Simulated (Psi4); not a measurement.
# SnHCl3O (SMILES [OH][Sn]([Cl])([Cl])[Cl]) at HSE06/def2-SVP (core potential)

Aim: the vertical ionisation energy of SnHCl3O at HSE06/def2-SVP (core potential), from 2 runs. 

The calculation is run with Psi4 1.11.

1 further run of the same task is left out (it didn't finish).

### Step 1. The system as given

SnHCl3O has 6 atoms, charge 0, and is taken as a singlet. As SMILES, `[OH][Sn]([Cl])([Cl])[Cl]`. The shape is that of a PBE0-D4/def2-TZVP optimisation.

Bond lengths: O1–Sn2 1.932 Å, Sn2–Cl3 2.281 Å, Sn2–Cl4 2.296 Å, Sn2–Cl5 2.296 Å, O1–H6 0.962 Å. Angles: O1–Sn2–Cl3 106.3°, O1–Sn2–Cl4 110.7°, O1–Sn2–Cl5 110.6°, Cl3–Sn2–Cl4 110.5°, Cl3–Sn2–Cl5 110.6°, Cl4–Sn2–Cl5 108.2°, Sn2–O1–H6 113.2°.

### Step 2. Energy and gradient at HSE06/def2-SVP (core potential)

input.dat

```
memory 1600 mb

molecule system {
  0 1
  O     -0.674300     0.477500     1.363600
  Sn     0.251900    -0.201000    -0.189900
  Cl     1.931200    -1.529700     0.595300
  Cl    -1.175400    -1.411300    -1.519500
  Cl     1.105000     1.525900    -1.439200
  H     -1.396100     1.074500     1.143600
  units angstrom
  symmetry c1
}

set basis def2-SVP
set puream true
set e_convergence 1e-09
set d_convergence 1e-08
set scf_type pk
set dft_radial_points 99
set dft_spherical_points 590

result, w = gradient('hse06', return_wfn=True)
oeprop(w, 'MAYER_INDICES', 'WIBERG_LOWDIN_INDICES', 'LOWDIN_CHARGES', title='HSE06')
```

Launch:

```console
$ psi4 input.dat output.dat -n 1
```

output.dat:

```text
[...]
    !!!  WARNING: ECP capability is in beta. Please check occupations closely.  !!!
[...]
  Running in c1 symmetry.
[...]
  Nuclear repulsion =  508.647711141411605
[...]
  Multiplicity = 1
[...]
  Nalpha       = 41
  Nbeta        = 41
[...]
    Number of basis functions: 99
[...]
   @RKS iter   1: -1669.67659993580583   -1.09552e+00   7.57819e-03 ADIIS/DIIS
[...]
   @RKS iter  12: -1669.90413201641672   -2.95586e-12   1.60081e-09 DIIS
[...]
    Orbital Energies [Eh]
    ---------------------
    Doubly Occupied:
       1A   -101.689336     2A   -101.687530     3A   -101.687400
       4A    -19.227262     5A     -9.533891     6A     -9.531952
       7A     -9.531830     8A     -7.271830     9A     -7.269697
      10A     -7.269580    11A     -7.264205    12A     -7.264179
      13A     -7.262450    14A     -7.262328    15A     -7.262314
      16A     -7.262192    17A     -5.218740    18A     -3.553364
      19A     -3.552739    20A     -3.550494    21A     -1.133158
      22A     -1.123707    23A     -1.123370    24A     -1.115567
      25A     -1.114929    26A     -0.991802    27A     -0.851922
      28A     -0.828744    29A     -0.826911    30A     -0.555789
      31A     -0.479777    32A     -0.412128    33A     -0.411039
      34A     -0.380684    35A     -0.348420    36A     -0.347365
[...]
  @RKS Final Energy: -1669.90413201641672
   => Energetics <=
    Nuclear Repulsion Energy =            508.6477111414116052
    One-Electron Energy =               -3400.4214869251754862
    Two-Electron Energy =                1307.4736924664391609
    DFT Exchange-Correlation Energy =     -85.6040486990918197
    Empirical Dispersion Energy =           0.0000000000000000
    VV10 Nonlocal Energy =                  0.0000000000000000
    Total Energy =                      -1669.9041320164167246
[...]
 Multipole Moments:
 ------------------------------------------------------------------------------------
     Multipole            Electronic (a.u.)      Nuclear  (a.u.)        Total (a.u.)
 ------------------------------------------------------------------------------------
 L = 1.  Multiply by 2.5417464519 to convert [e a0] to [Debye]
 Dipole X            :         -4.6493792            4.1792017           -0.4701775
 Dipole Y            :          3.3852071           -3.0013745            0.3838326
 Dipole Z            :          8.1848750           -8.2076015           -0.0227265
 Magnitude           :                                                    0.6073803
[...]
  -Total Gradient:
     Atom            X                  Y                   Z
    ------   -----------------  -----------------  -----------------
       1        0.003349951170    -0.002190302497    -0.011516446895
       2       -0.000286355554     0.000157937617     0.002787176718
       3       -0.008399897510     0.006635413800    -0.003889327274
       4        0.006416054312     0.005607763731     0.006131316201
       5       -0.004006733021    -0.007785943400     0.005758270046
       6        0.002952188583    -0.002426130810     0.000731108322
[...]
```

Wall time 30 s (1 thread of Intel Xeon 6975P-C (Granite Rapids), shared host); peak memory 0.81 GiB.

### Step 3. The doublet cation: the energy at UHSE06/def2-SVP (core potential)

job.py

```python
import psi4

psi4.set_memory('1600 MB')
psi4.set_num_threads(1)
psi4.set_output_file('cl3hosn.out', False)

m = psi4.geometry("""
1 2
O     -1.27424233     0.90234422     2.57683054
Sn     0.47602201    -0.37983495    -0.35885899
Cl     3.64943909    -2.89071405     1.12495396
Cl    -2.22118409    -2.66697048    -2.87143885
Cl     2.08814737     2.88353309    -2.71969384
H     -2.63824664     2.03051072     2.16109080
units bohr
symmetry c1
""")

psi4.set_options({
    'basis': 'def2-SVP',
    'reference': 'uks',
    'puream': True,
    'e_convergence': 1e-09,
    'd_convergence': 1e-08,
    'scf_type': 'pk',
    'dft_radial_points': 99,
    'dft_spherical_points': 590,
    'maxiter': 100,
})

e, wfn = psi4.energy("hse06", molecule=m, return_wfn=True)
psi4.oeprop(wfn, "LOWDIN_CHARGES", "MULLIKEN_CHARGES", "MAYER_INDICES")
print(f'hse06 energy: {e:.10f} Eh')
for k, v in sorted(psi4.core.scalar_variables().items()):
    print(f'{k:45s} {v:18.10f}')
```

Launch:

```console
$ python job.py
```

cl3hosn.out, cut to the lines that bear on the results:

```text
[...]
    !!!  WARNING: ECP capability is in beta. Please check occupations closely.  !!!
[...]
  Running in c1 symmetry.
[...]
  Nuclear repulsion =  508.647711443003288
[...]
  Multiplicity = 2
[...]
  Nalpha       = 41
  Nbeta        = 40
[...]
    Number of basis functions: 99
[...]
   @UKS iter   1: -1669.26583157958862   -6.84747e-01   7.28566e-03 DIIS/ADIIS
[...]
   @UKS iter  29: -1669.48434629977919   -3.86535e-12   2.73988e-09 DIIS
[...]
   @S^2 Observed:                7.549778822E-01
[...]
  @UKS Final Energy: -1669.48434629977919
   => Energetics <=
    Nuclear Repulsion Energy =            508.6477114430032884
    One-Electron Energy =               -3382.5317268560875164
    Two-Electron Energy =                1289.6857732301698434
    DFT Exchange-Correlation Energy =     -85.2861041168645926
    Empirical Dispersion Energy =           0.0000000000000000
    VV10 Nonlocal Energy =                  0.0000000000000000
    Total Energy =                      -1669.4843462997791903
[...]
 Multipole Moments:
 ------------------------------------------------------------------------------------
     Multipole            Electronic (a.u.)      Nuclear  (a.u.)        Total (a.u.)
 ------------------------------------------------------------------------------------
 L = 1.  Multiply by 2.5417464519 to convert [e a0] to [Debye]
 Dipole X            :         -4.8367884            4.1792017           -0.6575867
 Dipole Y            :          3.5325214           -3.0013746            0.5311468
 Dipole Z            :          8.0201791           -8.2076016           -0.1874225
 Magnitude           :                                                    0.8658316
[...]
  Mulliken Charges: (a.u.)
   Center  Symbol    Alpha    Beta     Spin     Total
       1     O     4.28628  4.01446  0.27182 -0.30074
       2    SN    10.46948 10.55341 -0.08394  0.97711
       3    CL     8.59750  8.40148  0.19602  0.00102
       4    CL     8.63872  8.32614  0.31258  0.03514
       5    CL     8.63852  8.32802  0.31050  0.03345
       6     H     0.36950  0.37648 -0.00699  0.25402
   Total alpha = 41.00000, Total beta = 40.00000, Total charge =  1.00000
  Lowdin Charges: (a.u.)
   Center  Symbol    Alpha    Beta     Spin     Total
[...]
```

The script printed:

```text
hse06 energy: -1669.4843462998 Eh
CURRENT ENERGY                                  -1669.4843462998
CURRENT REFERENCE ENERGY                        -1669.4843462998
DD SOLVATION ENERGY                                 0.0000000000
DFT FUNCTIONAL TOTAL ENERGY                     -1669.4843462998
DFT TOTAL ENERGY                                -1669.4843462998
DFT VV10 ENERGY                                     0.0000000000
DFT XC ENERGY                                     -85.2861041169
GRID ELECTRONS ALPHA                               41.0000005437
GRID ELECTRONS BETA                                40.0000005653
GRID ELECTRONS TOTAL                               81.0000011090
NUCLEAR REPULSION ENERGY                          508.6477114430
ONE-ELECTRON ENERGY                             -3382.5317268561
PCM POLARIZATION ENERGY                             0.0000000000
PE ENERGY                                           0.0000000000
SCF ITERATION ENERGY                            -1669.4843462998
SCF ITERATIONS                                     29.0000000000
SCF TOTAL ENERGY                                -1669.4843462998
TWO-ELECTRON ENERGY                              1289.6857732302
XC GRID RADIAL POINTS                              99.0000000000
XC GRID SPHERICAL POINTS                          590.0000000000
XC GRID TOTAL POINTS                           328377.0000000000
```

Run time: 53 s. Hardware: 1 thread of Intel Xeon 6975P-C (Granite Rapids), shared host; peak memory 0.8 GiB.

### Step 4. Summary of results

At HSE06/def2-SVP (core potential):

| quantity | value |
| --- | --- |
| singlet SnHCl3O: total energy | -1669.90413 Eh |
| singlet SnHCl3O: dipole moment | 1.54 D |
| singlet SnHCl3O: HOMO energy | -9.02 eV |
| singlet SnHCl3O: LUMO energy | -3.05 eV |
| singlet SnHCl3O: HOMO–LUMO gap | 5.97 eV |
| singlet SnHCl3O: largest force on an atom | 0.627 eV/Å |
| doublet cation: total energy | -1669.48435 Eh |
| doublet cation: HOMO energy (highest over α and β) | -14.15 eV |
| doublet cation: LUMO energy (lowest over α and β) | -13.80 eV |
| doublet cation: ⟨S²⟩ | 0.755 |
| vertical ionisation energy (to the doublet cation) | 11.423 eV |

Removing an electron at fixed nuclei costs 11.42 eV (263 kcal/mol). The largest force (singlet SnHCl3O) is 0.63 eV/Å: the shape isn't a stationary point for this species at this level. The negative HOMO energy of the first species, 9.02 eV, lies 2.40 eV below that difference. Mulliken charges (doublet cation) run from -0.30 on O1 to +0.98 on Sn2.
